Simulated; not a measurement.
# AlAs2Os2: a trial structure relaxed, part 2 of 2

Aim: relax AlAs2Os2 from this start, ThCr2Si2 type (I4/mmm, No. 139), and see where it ends.

DFT PBE, scalar-relativistic, plane waves, PAW. Earlier steps stand in the parts before.

### Step 4. The relaxation

File input.yaml:

```yaml
crystal:
  lattice:
    - [-1.9173028123, 1.9173028123, 5.8022780987]
    - [1.9173028123, -1.9173028123, 5.8022780987]
    - [1.9173028123, 1.9173028123, -5.8022780987]
  atoms:
    - { symbol: Al, position: [0.0, 0.0, 0.0] }
    - { symbol: As, position: [0.25, 0.75, 0.5] }
    - { symbol: As, position: [0.75, 0.25, 0.5] }
    - { symbol: Os, position: [0.6115928193, 0.6115928193, 0.0] }
    - { symbol: Os, position: [0.3884071807, 0.3884071807, 0.0] }
basis:
  ecutwfc: 420
kpoints:
  mp_grid: { grid: [14, 14, 14] }
hamiltonian:
  xc: pbe
scf:
  occupations: { method: gaussian, width: 0.1 }
output:
  forces: true
  stress: true
  eigenvalues: true
relax:
  adjacent_minimum: "off"
  f_tol: 0.01
  max_steps: 80
  cell: { stress_tol: 0.05 }
```

Launch:

```
$ dft run input.yaml --threads 1 --pin off --max-ram 2560MiB --backend cpu --events-out ev --progress --plain --runs-dir out
```

Standard output:

```text
Warning: RAYON_NUM_THREADS=1 ignored (pool sized by the plan → 1); use --threads N
basis.fft_grid_basis auto: the FFT boxes are laid along the combinations [[1, 0, 1], [0, 1, 1], [0, 0, 1]] of the cell's own vectors, 3.835, 3.835 and 6.405 Å long. The dense box has 27×27×45 points. Along the cell's own vectors, as sized, it would have 45×45×45, 2.78 times as many. Of the 16 symmetry operations that the crystal satisfies within crystal.symmetry.tolerance (time reversal apart; of a slab, those that keep its plane) the dense box along the cell's own vectors carries 16, and the one as laid loses 12 of those. basis.fft_grid_basis: typed keeps the cell's own vectors: state it where this run's energies or levels are differenced outside the engine with another run's, or held beside a run that keeps those vectors.
[... 10 set-up lines as earlier in the session ...]
Crystal: 5 atoms, lattice volume = 85.318 Å³
Basis set: ecut = 420 eV, 1655 PW (Γ), FFT grids on a1+a3, a2+a3, a3, exchange–correlation on 54×54×90 points (8 copies of the dense FFT grid, shifted against one another)
Bands: 39, of which v1, the nominal top of the filled ones, is band 33 counted from 1 (32 counted from 0)
[... 1 set-up line as earlier in the session ...]
Space group: I4/mmm (ITA 139), of the structure as read, at distance tolerance 4.4e-5 Å
k-points: 244 of 2744
[... 10 set-up lines as earlier in the session ...]
SCF iter   1: F=—  HF=-33017.026860 eV  |F-HF|=—  |Δ(HF+E_count)|=         —  Δρ=9.56e-3  dr2=1.03e-1  ethr=1.77e-3  ⟨swp⟩=5.2  Hψ=33688  notcnv=0  defer=4
preconditioner: auto → Kerker (q_TF=auto, 2.607 Å⁻¹)  [metal: Δε(μ)=0.009 eV  Ē_g=7.236 eV  σ=0.100 eV  W_gap=0.05  n_scr=32 (ndim 8)  ℏωp=21.6 eV  f_vac=0.000  D(μ)=3.11/eV (n_scr^D=32)]
SCF iter   2: F=—  HF=-33017.014880 eV  |F-HF|=—  |Δ(HF+E_count)|=   1.20e-2  Δρ=4.93e-3  dr2=3.21e-2  ethr=1.59e-4  ⟨swp⟩=1.0  Hψ=11468  notcnv=0  defer=6
SCF iter   3: F=—  HF=-33017.009691 eV  |F-HF|=—  |Δ(HF+E_count)|=   5.19e-3  Δρ=8.97e-4  dr2=2.22e-3  ethr=4.95e-5  ⟨swp⟩=2.0  Hψ=11609  notcnv=0  defer=6
SCF iter   4: F=—  HF=-33017.009308 eV  |F-HF|=—  |Δ(HF+E_count)|=   3.83e-4  Δρ=2.62e-4  dr2=1.43e-4  ethr=3.42e-6  ⟨swp⟩=2.0  Hψ=15185  notcnv=0  defer=6
SCF iter   5: F=—  HF=-33017.009217 eV  |F-HF|=—  |Δ(HF+E_count)|=   9.10e-5  Δρ=1.58e-4  dr2=2.00e-5  ethr=2.20e-7  ⟨swp⟩=2.0  Hψ=15161  notcnv=0  defer=6
SCF iter   6: F=—  HF=-33017.009198 eV  |F-HF|=—  |Δ(HF+E_count)|=   1.88e-5  Δρ=4.46e-5  dr2=3.85e-6  ethr=3.08e-8  ⟨swp⟩=2.3  Hψ=12770  notcnv=0  defer=6
SCF iter   7: F=—  HF=-33017.009198 eV  |F-HF|=—  |Δ(HF+E_count)|=   4.97e-7  Δρ=1.04e-5  dr2=1.12e-7  ethr=5.92e-9  ⟨swp⟩=2.0  Hψ=11933  notcnv=0  defer=7
SCF iter   8: F=-33017.009198 eV  HF=-33017.009198 eV  |F-HF|=1.82e-9  |Δ(HF+E_count)|=   1.67e-8  Δρ=2.35e-6  dr2=5.17e-9  ethr=1.54e-10  ⟨swp⟩=7.9  Hψ=32976  notcnv=0
SCF 1 converged in 8 iterations: F = -33017.009198 eV  dr2 = 5.17e-9
relax step   1: F+E_penalty+E_count = -33017.00919755 eV  Δ(F+E_penalty+E_count) = +0.000e0 eV  max|allowed force component| = 6.081e-2 eV/Å  Δτ_max = 0.0000 Å  P = -0.039 GPa  Ω = 85.318 Å³  (8 SCF iters, dr2 threshold 1.00e-7 eV, accepted)
Crystal: 5 atoms, lattice volume = 85.205 Å³
[... 2 set-up lines as earlier in the session ...]
iter 1 solved again at ethr=5.48e-7 eV; its pass at ethr=3.10e-3 eV (dr2=3.56e-4 eV) is discarded
SCF iter   1: F=—  HF=-33017.009539 eV  |F-HF|=—  |Δ(HF+E_count)|=         —  Δρ=4.94e-4  dr2=3.63e-4  ethr=5.48e-7  ⟨swp⟩=2.0  Hψ=34182  notcnv=0
preconditioner: auto → Kerker (q_TF=auto, 2.608 Å⁻¹)  [metal: Δε(μ)=0.002 eV  Ē_g=7.253 eV  σ=0.100 eV  W_gap=0.01  n_scr=32 (ndim 8)  ℏωp=21.7 eV  f_vac=0.000  D(μ)=3.41/eV (n_scr^D=32)]
SCF iter   2: F=—  HF=-33017.009503 eV  |F-HF|=—  |Δ(HF+E_count)|=   3.66e-5  Δρ=2.84e-4  dr2=1.47e-4  ethr=5.48e-7  ⟨swp⟩=1.0  Hψ=9516  notcnv=0
SCF iter   3: F=—  HF=-33017.009462 eV  |F-HF|=—  |Δ(HF+E_count)|=   4.02e-5  Δρ=3.90e-5  dr2=1.90e-6  ethr=2.26e-7  ⟨swp⟩=2.0  Hψ=12030  notcnv=0
SCF iter   4: F=—  HF=-33017.009462 eV  |F-HF|=—  |Δ(HF+E_count)|=   2.88e-7  Δρ=1.04e-5  dr2=2.65e-7  ethr=2.92e-9  ⟨swp⟩=2.2  Hψ=15484  notcnv=0
iter 5 did not close the SCF: its close was put off for the readings that it lacked (scf_convergence_deferred on its scf_iter line)
SCF iter   5: F=-33017.009462 eV  HF=-33017.009462 eV  |F-HF|=6.13e-8  |Δ(HF+E_count)|=   9.86e-8  Δρ=5.10e-6  dr2=6.57e-8  ethr=4.08e-10  ⟨swp⟩=2.0  Hψ=14372  notcnv=0
SCF iter   6: F=-33017.009462 eV  HF=-33017.009462 eV  |F-HF|=6.40e-10  |Δ(HF+E_count)|=   1.75e-8  Δρ=2.40e-6  dr2=5.37e-9  ethr=1.01e-10  ⟨swp⟩=1.8  Hψ=27277  notcnv=0
SCF 2 converged in 6 iterations: F = -33017.009462 eV  dr2 = 5.37e-9
relax step   2: F+E_penalty+E_count = -33017.00946209 eV  Δ(F+E_penalty+E_count) = -2.645e-4 eV  max|allowed force component| = 1.553e-2 eV/Å  Δτ_max = 0.0036 Å  P = +0.171 GPa  Ω = 85.205 Å³  energy of the carried Pulay correction = +3.533e-5 eV  (6 SCF iters, dr2 threshold 2.31e-7 eV, accepted)
Crystal: 5 atoms, lattice volume = 85.445 Å³
iter 1 solved again at ethr=6.43e-7 eV; its pass at ethr=3.10e-3 eV (dr2=4.18e-4 eV) is discarded
SCF iter   1: F=—  HF=-33017.009263 eV  |F-HF|=—  |Δ(HF+E_count)|=         —  Δρ=6.84e-4  dr2=4.68e-4  ethr=6.43e-7  ⟨swp⟩=2.0  Hψ=40080  notcnv=0
preconditioner: auto → Kerker (q_TF=auto, 2.607 Å⁻¹)  [metal: Δε(μ)=0.006 eV  Ē_g=7.227 eV  σ=0.100 eV  W_gap=0.04  n_scr=32 (ndim 8)  ℏωp=21.6 eV  f_vac=0.000  D(μ)=3.52/eV (n_scr^D=32)]
SCF iter   2: F=—  HF=-33017.009208 eV  |F-HF|=—  |Δ(HF+E_count)|=   5.45e-5  Δρ=3.86e-4  dr2=1.76e-4  ethr=6.43e-7  ⟨swp⟩=1.0  Hψ=9516  notcnv=0
SCF iter   3: F=—  HF=-33017.009165 eV  |F-HF|=—  |Δ(HF+E_count)|=   4.34e-5  Δρ=4.45e-5  dr2=3.93e-6  ethr=2.71e-7  ⟨swp⟩=2.0  Hψ=12230  notcnv=0
SCF iter   4: F=—  HF=-33017.009152 eV  |F-HF|=—  |Δ(HF+E_count)|=   1.29e-5  Δρ=2.12e-5  dr2=6.47e-7  ethr=6.05e-9  ⟨swp⟩=2.0  Hψ=15322  notcnv=0
iter 5 did not close the SCF: its close was put off for the readings that it lacked (scf_convergence_deferred on its scf_iter line)
SCF iter   5: F=-33017.009152 eV  HF=-33017.009152 eV  |F-HF|=2.89e-8  |Δ(HF+E_count)|=   2.24e-7  Δρ=7.96e-6  dr2=6.96e-8  ethr=9.96e-10  ⟨swp⟩=2.0  Hψ=15463  notcnv=0
SCF iter   6: F=-33017.009152 eV  HF=-33017.009152 eV  |F-HF|=1.67e-9  |Δ(HF+E_count)|=   5.62e-9  Δρ=1.71e-6  dr2=3.69e-9  ethr=1.07e-10  ⟨swp⟩=2.0  Hψ=28864  notcnv=0
SCF 3 converged in 6 iterations: F = -33017.009152 eV  dr2 = 3.69e-9
relax step   3: F+E_penalty+E_count = -33017.00915176 eV  Δ(F+E_penalty+E_count) = +3.103e-4 eV  max|allowed force component| = 3.515e-2 eV/Å  Δτ_max = 0.0043 Å  P = -0.345 GPa  Ω = 85.445 Å³  energy of the carried Pulay correction = -3.944e-5 eV  (6 SCF iters, dr2 threshold 1.50e-7 eV, rejected (line search))
Crystal: 5 atoms, lattice volume = 85.296 Å³
iter 1 solved again at ethr=3.27e-7 eV; its pass at ethr=3.10e-3 eV (dr2=2.13e-4 eV) is discarded
SCF iter   1: F=—  HF=-33017.009567 eV  |F-HF|=—  |Δ(HF+E_count)|=         —  Δρ=4.78e-4  dr2=2.37e-4  ethr=3.27e-7  ⟨swp⟩=2.0  Hψ=40074  notcnv=0
preconditioner: auto → Kerker (q_TF=auto, 2.607 Å⁻¹)  [metal: Δε(μ)=0.005 eV  Ē_g=7.245 eV  σ=0.100 eV  W_gap=0.03  n_scr=32 (ndim 8)  ℏωp=21.7 eV  f_vac=0.000  D(μ)=3.45/eV (n_scr^D=32)]
SCF iter   2: F=—  HF=-33017.009544 eV  |F-HF|=—  |Δ(HF+E_count)|=   2.37e-5  Δρ=2.69e-4  dr2=8.92e-5  ethr=3.27e-7  ⟨swp⟩=1.0  Hψ=9516  notcnv=0
SCF iter   3: F=—  HF=-33017.009514 eV  |F-HF|=—  |Δ(HF+E_count)|=   2.98e-5  Δρ=3.13e-5  dr2=2.05e-6  ethr=1.37e-7  ⟨swp⟩=2.0  Hψ=12158  notcnv=0
SCF iter   4: F=—  HF=-33017.009503 eV  |F-HF|=—  |Δ(HF+E_count)|=   1.10e-5  Δρ=1.48e-5  dr2=3.16e-7  ethr=3.15e-9  ⟨swp⟩=2.0  Hψ=15362  notcnv=0
SCF iter   5: F=—  HF=-33017.009503 eV  |F-HF|=—  |Δ(HF+E_count)|=   1.18e-7  Δρ=5.78e-6  dr2=3.46e-8  ethr=4.86e-10  ⟨swp⟩=2.0  Hψ=15479  notcnv=0
SCF iter   6: F=—  HF=-33017.009503 eV  |F-HF|=—  |Δ(HF+E_count)|=   2.82e-9  Δρ=1.26e-6  dr2=2.06e-9  ethr=5.33e-11  ⟨swp⟩=2.2  Hψ=11538  notcnv=0
SCF iter   7: F=—  HF=-33017.009503 eV  |F-HF|=—  |Δ(HF+E_count)|=  6.55e-11  Δρ=3.11e-7  dr2=8.21e-11  ethr=3.17e-12  ⟨swp⟩=2.1  Hψ=13031  notcnv=0
SCF iter   8: F=-33017.009503 eV  HF=-33017.009503 eV  |F-HF|=0.00e0  |Δ(HF+E_count)|=  3.64e-11  Δρ=7.06e-8  dr2=5.88e-12  ethr=1.00e-12  ⟨swp⟩=4.0  Hψ=29004  notcnv=0
SCF 4 converged in 8 iterations: F = -33017.009503 eV  dr2 = 5.88e-12
relax step   4: F+E_penalty+E_count = -33017.00950275 eV  Δ(F+E_penalty+E_count) = -4.067e-5 eV  max|allowed force component| = 6.366e-4 eV/Å  Δτ_max = 0.0013 Å  P = -0.021 GPa  Ω = 85.296 Å³  energy of the carried Pulay correction = +6.734e-6 eV  (8 SCF iters, accepted)
[... 1 set-up line as earlier in the session ...]
iter 1 solved again at ethr=1.26e-7 eV; its pass at ethr=3.10e-3 eV (dr2=8.19e-5 eV) is discarded
SCF iter   1: F=—  HF=-33017.009507 eV  |F-HF|=—  |Δ(HF+E_count)|=         —  Δρ=1.02e-6  dr2=6.40e-10  ethr=1.26e-7  ⟨swp⟩=3.0  Hψ=55250  notcnv=0
eigensolver tolerance schedule: the retry pair's looser diagonalisation over-reported the residual by 127952.66 of it (diagonalisation noise at an unbounded share of the residual, at the tolerance the schedule requests for it); recorded, not acted on — ethr = c·dr2/N_el stays at c = 1.0e-1
preconditioner: auto → Kerker (q_TF=auto, 2.607 Å⁻¹)  [metal: Δε(μ)=0.005 eV  Ē_g=7.244 eV  σ=0.100 eV  W_gap=0.03  n_scr=32 (ndim 8)  ℏωp=21.7 eV  f_vac=0.000  D(μ)=3.45/eV (n_scr^D=32)]
SCF iter   2: F=—  HF=-33017.009496 eV  |F-HF|=—  |Δ(HF+E_count)|=   1.15e-5  Δρ=4.25e-7  dr2=7.31e-11  ethr=1.00e-12  ⟨swp⟩=3.5  Hψ=25671  notcnv=0
iter 3 did not close the SCF: its close was put off for the readings that it lacked (scf_convergence_deferred on its scf_iter line)
SCF iter   3: F=-33017.009496 eV  HF=-33017.009496 eV  |F-HF|=0.00e0  |Δ(HF+E_count)|=  7.28e-12  Δρ=2.78e-7  dr2=3.17e-11  ethr=1.00e-12  ⟨swp⟩=1.0  Hψ=9516  notcnv=0
iter 4 did not close the SCF: its close was put off for the readings that it lacked (scf_convergence_deferred on its scf_iter line)
SCF iter   4: F=-33017.009496 eV  HF=-33017.009496 eV  |F-HF|=1.46e-11  |Δ(HF+E_count)|=  7.28e-12  Δρ=4.11e-8  dr2=1.81e-12  ethr=1.00e-12  ⟨swp⟩=1.0  Hψ=9516  notcnv=0
iter 5 did not close the SCF: its close was put off for the readings that it lacked (scf_convergence_deferred on its scf_iter line)
SCF iter   5: F=-33017.009496 eV  HF=-33017.009496 eV  |F-HF|=7.28e-12  |Δ(HF+E_count)|=  1.46e-11  Δρ=2.17e-8  dr2=5.72e-13  ethr=1.00e-12  ⟨swp⟩=1.0  Hψ=9516  notcnv=0
iter 6 did not close the SCF: its close was put off for the readings that it lacked (scf_convergence_deferred on its scf_iter line)
SCF iter   6: F=-33017.009496 eV  HF=-33017.009496 eV  |F-HF|=0.00e0  |Δ(HF+E_count)|=  7.28e-12  Δρ=9.20e-9  dr2=1.04e-13  ethr=1.00e-12  ⟨swp⟩=1.0  Hψ=9516  notcnv=0
SCF iter   7: F=-33017.009496 eV  HF=-33017.009496 eV  |F-HF|=7.28e-12  |Δ(HF+E_count)|=    0.00e0  Δρ=4.04e-9  dr2=1.67e-14  ethr=1.00e-12  ⟨swp⟩=2.0  Hψ=22062  notcnv=0
SCF 5 converged in 7 iterations: F = -33017.009496 eV  dr2 = 1.67e-14
relax step   5: F+E_penalty+E_count = -33017.00949560 eV  Δ(F+E_penalty+E_count) = +7.152e-6 eV  max|allowed force component| = 6.378e-4 eV/Å  Δτ_max = 0.0000 Å  P = -0.021 GPa  Ω = 85.296 Å³  stress off target by 3.01e-2 GPa  SCF on the basis re-selected at this cell (its energy is not comparable with the rows above)  (7 SCF iters)
basis re-selected at this cell: Δ(F+E_penalty+E_count) = +7.152e-6 eV, ΔP = +0.000 GPa vs the last step (what re-selecting the basis moved, of the pressure what is left beyond the Pulay correction that the steps carried, after the strain that the cell walked since its last selection, with what the two solves' SCF thresholds leave and, on support functions, any second-order correction that the steps lacked; it is no measure of the basis error at this ecutwfc). This SCF's stress stands 3.01e-2 GPa from its target on what of the cell is left free (relax.cell.stress_tol is 5.00e-2 GPa) and its largest allowed force component is 6.38e-4 eV/Å (relax.f_tol is 1.00e-2 eV/Å): within both
SCF converged after 7 iterations
Free energy (F): -33017.009496 eV
Harris-Foulkes:  -33017.009496 eV  (|F-HF|=7.28e-12)
Internal energy: -33016.992248 eV  (E = F + TS)
E sigma→0 (E₀):  -33017.000872 eV
Entropy (-TS):   -0.017247 eV (-3.449 meV/atom)
Fermi energy:    15.643686 eV
--- Per-component energies (eV) ---
  E_band       = -748.356216
  E_kinetic    = 1358.008159
  E_local      = -6801.452627  (includes V_loc(G=0)·N_el)
  E_nonlocal   = -1331.990728
  E_hartree    = 3373.579691
  E_xc         = -731.560421
  E_vxc        = -755.807484  (∫ρ·V_xc dr)
  E_paw        = -22164.651983  (= ΣΔE_a)
  E_vpaw       = 35.727215  (= ΣTr[D̂ρ^β])
  E_aug_tail   = -0.000138  (compensation charges beyond the density's cutoff)
  E_ewald      = -6718.924202
  E_smearing   = -0.017247  (= −TS)
  E_closure    = 0.000000  (closes the sum)
  Σ components = -33017.009496   (vs F -33017.009496, Δ=0.00e0)
--- Forces (eV/Å), atoms counted from 1 ---
  atom   1  Al     0.00000000    -0.00000000    -0.00000000
  atom   2  As     0.00000000    -0.00000000     0.00000000
  atom   3  As     0.00000000    -0.00000000     0.00000000
  atom   4  Os     0.00000000     0.00000000     0.00063780
  atom   5  Os    -0.00000000    -0.00000000    -0.00063780
  max |Σ_I F_I| component: 1.63e-19 eV/Å
--- Stress (GPa, compression-positive) ---
       -0.030067      -0.000000      -0.000000
       -0.000000      -0.030067       0.000000
       -0.000000       0.000000      -0.002396
  P = ⅓ Tr σ = -0.0208 GPa (-0.208 kbar)
--- Band table (eV; the first three rows and the last of 244) ---
  k-point 0: bands = ["-70.3837", "-70.3528", "-30.1810", "-29.8263", "-29.8263", "-29.7800", "-29.7800", "-29.7353", "-21.1356", "-21.0909", "-21.0336", "-21.0130", "-21.0130", "-21.0031", "-20.9899", "-20.9867", "-20.9867", "-20.9495", "0.2856", "6.5812", "8.2654", "8.9100", "9.4247", "9.4247", "10.7471", "11.9563", "12.1659", "12.1659", "13.6761", "14.3318", "14.4479", "15.6018", "17.5736", "17.5736", "17.7475", "17.7475", "19.5647", "19.8289", "19.8289"]
  k-point 1: bands = ["-70.3837", "-70.3528", "-30.1807", "-29.8269", "-29.8267", "-29.7806", "-29.7804", "-29.7353", "-21.1321", "-21.0893", "-21.0349", "-21.0132", "-21.0117", "-21.0016", "-20.9938", "-20.9882", "-20.9867", "-20.9506", "0.3804", "6.2195", "8.3717", "8.9601", "9.3091", "9.8936", "10.7673", "11.8659", "12.1135", "12.2678", "13.5567", "14.2946", "14.4004", "15.6913", "17.1461", "17.5375", "17.5814", "17.5845", "18.9795", "19.7610", "19.7974"]
  k-point 2: bands = ["-70.3837", "-70.3528", "-30.1800", "-29.8287", "-29.8281", "-29.7822", "-29.7816", "-29.7355", "-21.1227", "-21.0851", "-21.0386", "-21.0137", "-21.0081", "-21.0052", "-20.9970", "-20.9923", "-20.9867", "-20.9529", "0.6621", "5.5213", "8.6441", "9.0479", "9.0927", "10.8320", "10.8817", "11.6690", "11.9701", "12.3874", "13.2778", "14.0907", "14.3752", "15.9634", "16.2077", "17.1013", "17.4545", "17.6362", "17.8204", "19.7644", "20.4027"]
  k-point 243: bands = ["-70.3836", "-70.3530", "-30.1757", "-29.8267", "-29.8267", "-29.7796", "-29.7796", "-29.7409", "-21.1356", "-21.0914", "-21.0336", "-21.0130", "-21.0130", "-21.0030", "-20.9900", "-20.9867", "-20.9867", "-20.9495", "0.4161", "6.5133", "6.5966", "9.1801", "9.1801", "11.2463", "11.2597", "12.4036", "13.3963", "13.8496", "13.8496", "13.9245", "14.1509", "14.2614", "14.2614", "14.5671", "18.9480", "19.0004", "19.9410", "19.9410", "20.8512"]
--- Relaxed structure (4 steps of the walk, 3 accepted, 1 SCFs on fresh bases) ---
  F+E_penalty+E_count = -33017.00949560 eV   max|allowed force component| = 6.378e-4 eV/Å   (the final SCF, on the basis selected at the relaxed cell)
  cell:  # Å, volume = 85.2962 Å³
    - [-1.91727778943535, 1.91727778943535, 5.800959137317098]
    - [1.91727778943535, -1.91727778943535, 5.800959137317098]
    - [1.91727778943535, 1.91727778943535, -5.800959137317098]
  atoms:
    - { symbol: Al, position: [-7.474320630915125e-21, -7.474320630914769e-21, 2.7878788252790306e-34] }
    - { symbol: As, position: [0.25, 0.75, 0.5] }
    - { symbol: As, position: [0.75, 0.25, 0.5] }
    - { symbol: Os, position: [0.6111714872913891, 0.6111714872913891, -4.392415358514519e-35] }
    - { symbol: Os, position: [0.3888285127086108, 0.3888285127086108, 8.08389511369682e-36] }
```

Run time: 92 s. Hardware: 1 thread of Intel Xeon 6975P-C (Granite Rapids), shared host; peak memory 0.87 GiB.

The steps of the relaxation:

| step | E - E(step 1) (eV/cell) | largest force component (eV/Å) | pressure (GPa) | volume (Å³) |
| --- | --- | --- | --- | --- |
| 1 | 0.0000 | 0.0608 | -0.04 | 85.32 |
| 2 | -0.0003 | 0.0155 | 0.17 | 85.20 |
| 3 | 0.0000 | 0.0351 | -0.35 | 85.44 |
| 4 | -0.0003 | 0.0006 | -0.02 | 85.30 |
| 5 | -0.0003 | 0.0006 | -0.02 | 85.30 |

Step 1 is the start. Step 5 repeats the geometry before it on a plane-wave basis chosen anew for that cell, so its energy need not be comparable with the rows above. Step 3 was tried and not accepted.

Lengths and angles in the start's conventional setting:

|  | before | after | change |
| --- | --- | --- | --- |
| a (Å) | 3.835 | 3.835 | 0.0 % |
| b (Å) | 3.835 | 3.835 | 0.0 % |
| c (Å) | 11.605 | 11.602 | 0.0 % |
| volume (Å³/atom) | 17.06 | 17.06 | 0.0 % |
| shortest distance (Å) | 2.501 | 2.504 | +0.1 % |
| space group (0.01 Å) | I4/mmm | I4/mmm | same |

Forces and stress were held to the start's 16 operations: a distortion of lower symmetry was not tested.

### Step 5. Variant: ecutwfc 500 eV, mp_grid.grid [5, 5, 5], mixing.algorithm anderson, mixing.beta 0.1

File input.yaml:

```yaml
crystal:
  lattice:
    - [-1.9172777894, 1.9172777894, 5.8009591373]
    - [1.9172777894, -1.9172777894, 5.8009591373]
    - [1.9172777894, 1.9172777894, -5.8009591373]
  atoms:
    - { symbol: Al, position: [0.0, 0.0, 0.0] }
    - { symbol: As, position: [0.25, 0.75, 0.5] }
    - { symbol: As, position: [0.75, 0.25, 0.5] }
    - { symbol: Os, position: [0.6111714873, 0.6111714873, 0.0] }
    - { symbol: Os, position: [0.3888285127, 0.3888285127, 0.0] }
basis:
  ecutwfc: "500 eV"
kpoints:
  mp_grid: { grid: [5, 5, 5] }
hamiltonian:
  xc: pbe
scf:
  occupations: { method: gaussian, width: 0.1 }
  mixing: { algorithm: anderson, beta: 0.1 }
output:
  forces: true
  eigenvalues: true
  stress: true
```

Launch:

```
$ dft run input.yaml --threads 1 --pin off --max-ram 2560MiB --backend cpu --events-out ev --progress --plain --runs-dir out
```

Standard output, shortened:

```text
Warning: RAYON_NUM_THREADS=1 ignored (pool sized by the plan → 1); use --threads N
[...]
[... 5 set-up lines as earlier in the session ...]
[...]
Crystal: 5 atoms, lattice volume = 85.296 Å³
Basis set: ecut = 500 eV, 2145 PW (Γ), FFT grids on a1+a3, a2+a3, a3, exchange–correlation on 60×60×96 points (8 copies of the dense FFT grid, shifted against one another)
Bands: 39, of which v1, the nominal top of the filled ones, is band 33 counted from 1 (32 counted from 0)
[... 2 set-up lines as earlier in the session ...]
k-points: 18 of 125
[...]
SCF converged after 13 iterations
Stability not checked: this state was not tested for a lower state beside it, because the mixer in use, unlike msr1, does not test its closes by its own steps (another_mixer; see scf.mixing.algorithm and scf.lower_state_search)
Free energy (F): -33016.946197 eV
[...]
E sigma→0 (E₀):  -33016.930193 eV
Entropy (-TS):   -0.032007 eV (-6.401 meV/atom)
Fermi energy:    15.697843 eV
[...]
--- Forces (eV/Å), atoms counted from 1 ---
  atom   1  Al    -0.00000000     0.00000000     0.00000000
  atom   2  As     0.00000000     0.00000000     0.00000000
  atom   3  As     0.00000000     0.00000000     0.00000000
  atom   4  Os    -0.00000000     0.00000000    -0.21987914
  atom   5  Os     0.00000000    -0.00000000     0.21987914
[...]
--- Stress (GPa, compression-positive) ---
        0.120677       0.000000       0.000000
        0.000000       0.120677      -0.000000
        0.000000      -0.000000       0.461000
  P = ⅓ Tr σ = 0.2341 GPa (2.341 kbar)
--- Band table (eV; the first three rows and the last of 18) ---
[...]
```

It took 2.8 s on 1 thread of Intel Xeon 6975P-C (Granite Rapids), shared host; peak memory 0.45 GiB.

```
    run     ending   energy change  pressure (GPa)  gap (eV)  force (eV/Å)  cycles   time
 step 4  converged               0             0.0      0.00          0.00       -   92 s
variant  converged  +12.7 meV/atom             0.2      0.00          0.22      13  2.8 s
```

Changing the cutoff, k-point mesh and mixing moves the energy by +12.7 meV/atom, and the largest force goes from 0.00 to 0.22 eV/Å. More than one kind of setting changed, and this run alone doesn't tell their shares apart. The variant is not converged in its settings.

### Step 6. Results

This closing draws on all 2 parts. Changes of volume or cell count from the first structure of part 1.

Formation energies count from the elements, computed with the same settings in runs not shown here.

| quantity | value |
| --- | --- |
| cell (conventional) | a = 3.835 Å, b = 3.835 Å, c = 11.602 Å, α = 90.00°, β = 90.00°, γ = 90.00° |
| space group | I4/mmm (No. 139) |
| volume | 17.06 Å³/atom |
| gap on the mesh | none (metal) |
| formation energy from the elements | +0.374 eV/atom |

**Reading.** The space group stayed I4/mmm, and from the first guess the volume went from 16.32 to 17.06 Å³/atom. The formation energy of +0.37 eV/atom is positive, so the elements lie lower than this structure; another structure of the compound can lie lower. Spin-orbit coupling is left out for Os.
